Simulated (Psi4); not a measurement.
**BClF2 (SMILES FB(F)Cl): MP2/cc-pVQZ-DK (sfX2C, density fitting, density fitting for correlation, sweep point 3)**

What is the vertical singlet–triplet gap of BClF2 at MP2/cc-pVQZ-DK (sfX2C, density fitting, density fitting for correlation, sweep point 3)? 

Program for the calculation: Psi4 1.11.

## Step 1: The system as given

BClF2 has 4 atoms, charge 0, and is taken as a singlet. As SMILES, `FB(F)Cl`. The shape is that of a PBE0-D4/def2-TZVP optimisation.

Bond lengths: F1–B2 1.310 Å, B2–F3 1.310 Å, B2–Cl4 1.740 Å. Angles: F1–B2–F3 119.0°, F1–B2–Cl4 120.5°, F3–B2–Cl4 120.5°.

## Step 2: The energy at MP2/cc-pVQZ-DK (sfX2C, density fitting, density fitting for correlation, sweep point 3)

The input, input.dat:

```
memory 1600 mb

molecule geom {
  0 1
  F     -0.173700    -1.254300    -0.546300
  B     -0.067100    -0.041300    -0.062000
  F     -1.011600     0.830100    -0.317700
  Cl     1.307900     0.405300     0.905700
  units angstrom
  symmetry c1
}

set {
  puream          true
  scf_type        df
  num_frozen_docc 8
  relativistic    x2c
}

e, wfn = energy("mp2/cc-pVQZ-DK", return_wfn=True)
```

Started as:

```
psi4 -i input.dat -o output.dat -n 1
```

output.dat:

```text
[...]
  Running in c1 symmetry.
[...]
  Nuclear repulsion =  142.136300753478139
[...]
  Multiplicity = 1
[...]
  Nalpha       = 20
  Nbeta        = 20
[...]
    Number of basis functions: 224
[...]
    WARNING: The X2C and Dirac Hamiltonians have substatially different eigenvalues!
             This is probably caused by the recontraction of the basis set.
[...]
   @DF-RHF iter   1:  -684.89106524768385   -7.34260e-01   1.97346e-03 ADIIS/DIIS
[...]
   @DF-RHF iter  11:  -684.95317557716737   -5.91172e-12   3.20776e-09 DIIS
[...]
    Orbital Energies [Eh]
    ---------------------
    Doubly Occupied:
       1A   -105.234154     2A    -26.363086     3A    -26.363028
       4A    -10.654509     5A     -8.056165     6A     -8.054949
       7A     -8.054749     8A     -7.778840     9A     -1.676544
      10A     -1.645701    11A     -1.148394    12A     -0.844422
      13A     -0.793127    14A     -0.752936    15A     -0.742748
      16A     -0.685317    17A     -0.679388    18A     -0.592941
      19A     -0.504949    20A     -0.495539
[...]
  @DF-RHF Final Energy:  -684.95317557716737
   => Energetics <=
    Nuclear Repulsion Energy =            142.1363007534781389
    One-Electron Energy =               -1231.9359806006618783
    Two-Electron Energy =                 404.8465042700163963
    Total Energy =                       -684.9531755771674852
[...]
 Multipole Moments:
 ------------------------------------------------------------------------------------
     Multipole            Electronic (a.u.)      Nuclear  (a.u.)        Total (a.u.)
 ------------------------------------------------------------------------------------
 L = 1.  Multiply by 2.5417464519 to convert [e a0] to [Debye]
 Dipole X            :         -0.8896340            0.9901965            0.1005625
 Dipole Y            :         -0.2886406            0.3216348            0.0329942
 Dipole Z            :         -0.6259051            0.6969061            0.0710011
 Magnitude           :                                                    0.1274464
[...]
```

Run time: 4.5 s. Hardware: 1 thread of INTEL XEON PLATINUM 8581C at 2.30GHz (Emerald Rapids), shared host; peak memory 0.53 GiB.

## Step 3: The triplet at the same level

The input, bclf2.dat:

```
memory 1600 mb

molecule {
  0 3
  F     -0.173700    -1.254300    -0.546300
  B     -0.067100    -0.041300    -0.062000
  F     -1.011600     0.830100    -0.317700
  Cl     1.307900     0.405300     0.905700
  units angstrom
  symmetry c1
}

set {
  reference       uhf
  puream          true
  scf_type        df
  num_frozen_docc 8
  maxiter         150
  relativistic    x2c
}

E = energy("mp2/cc-pVQZ-DK")
print_variables()
```

Started as:

```
psi4 -i bclf2.dat -o bclf2.out -n 1
```

bclf2.out:

```text
[...]
  Running in c1 symmetry.
[...]
  Nuclear repulsion =  142.136300753478139
[...]
  Multiplicity = 3
[...]
  Nalpha       = 21
  Nbeta        = 19
[...]
    Number of basis functions: 224
[...]
    WARNING: The X2C and Dirac Hamiltonians have substatially different eigenvalues!
             This is probably caused by the recontraction of the basis set.
[...]
   @DF-UHF iter   1:  -684.55907702715842   -4.02272e-01   2.18041e-03 ADIIS/DIIS
[...]
   @DF-UHF iter  16:  -684.66254849595509   -4.21664e-10   5.70800e-09 DIIS
[...]
   @S^2 Observed:                2.018090353E+00
[...]
    Orbital Energies [Eh]
    ---------------------
    Alpha Occupied:
       1A   -105.386120     2A    -26.293657     3A    -26.293616
       4A    -10.799658     5A     -8.220984     6A     -8.196121
       7A     -8.194841     8A     -7.657306     9A     -1.612549
      10A     -1.582703    11A     -1.286235    12A     -0.802200
      13A     -0.740514    14A     -0.737223    15A     -0.716115
      16A     -0.671995    17A     -0.653619    18A     -0.621577
      19A     -0.618545    20A     -0.610957    21A     -0.180004
    Alpha Virtual:
      22A      0.099836    23A      0.178563    24A      0.184375
      25A      0.199714    26A      0.207763    27A      0.258463
[...]
  @DF-UHF Final Energy:  -684.66254849595509
   => Energetics <=
    Nuclear Repulsion Energy =            142.1363007534781389
    One-Electron Energy =               -1231.1924302287172850
    Two-Electron Energy =                 404.3935809792841383
    Total Energy =                       -684.6625484959550931
  UHF NO Occupations:
  HONO-2 :   19  A 1.9950319
  HONO-1 :   20  A 1.0000000
[...]
 Multipole Moments:
 ------------------------------------------------------------------------------------
     Multipole            Electronic (a.u.)      Nuclear  (a.u.)        Total (a.u.)
 ------------------------------------------------------------------------------------
 L = 1.  Multiply by 2.5417464519 to convert [e a0] to [Debye]
 Dipole X            :          0.4491534            0.9901965            1.4393499
 Dipole Y            :          0.1463329            0.3216348            0.4679677
 Dipole Z            :          0.3152100            0.6969061            1.0121161
 Magnitude           :                                                    1.8207419
[...]
```

It took 6 s on 1 thread of INTEL XEON PLATINUM 8581C at 2.30GHz (Emerald Rapids), shared host; peak memory 0.53 GiB.

## Step 4: Outcome

Level: MP2/cc-pVQZ-DK (sfX2C, density fitting, density fitting for correlation, sweep point 3), 8 core orbitals frozen.

```
                                                           quantity          value
                                              singlet: total energy  -685.80454 Eh
                       singlet: HOMO energy (Hartree–Fock orbitals)      -13.48 eV
                       singlet: LUMO energy (Hartree–Fock orbitals)        3.43 eV
                     singlet: HOMO–LUMO gap (Hartree–Fock orbitals)       16.92 eV
               singlet: correlation energy (8 core orbitals frozen)     -851.4 mEh
                                              triplet: total energy  -685.48813 Eh
triplet: HOMO energy (Hartree–Fock orbitals) (highest over α and β)       -4.90 eV
 triplet: LUMO energy (Hartree–Fock orbitals) (lowest over α and β)       -3.42 eV
               triplet: correlation energy (8 core orbitals frozen)     -825.6 mEh
                         triplet: ⟨S²⟩ of the reference determinant          2.018
                   vertical energy of the triplet above the singlet       8.610 eV
```

**Reading.** At this shape the triplet lies 8.61 eV (199 kcal/mol) above the singlet.
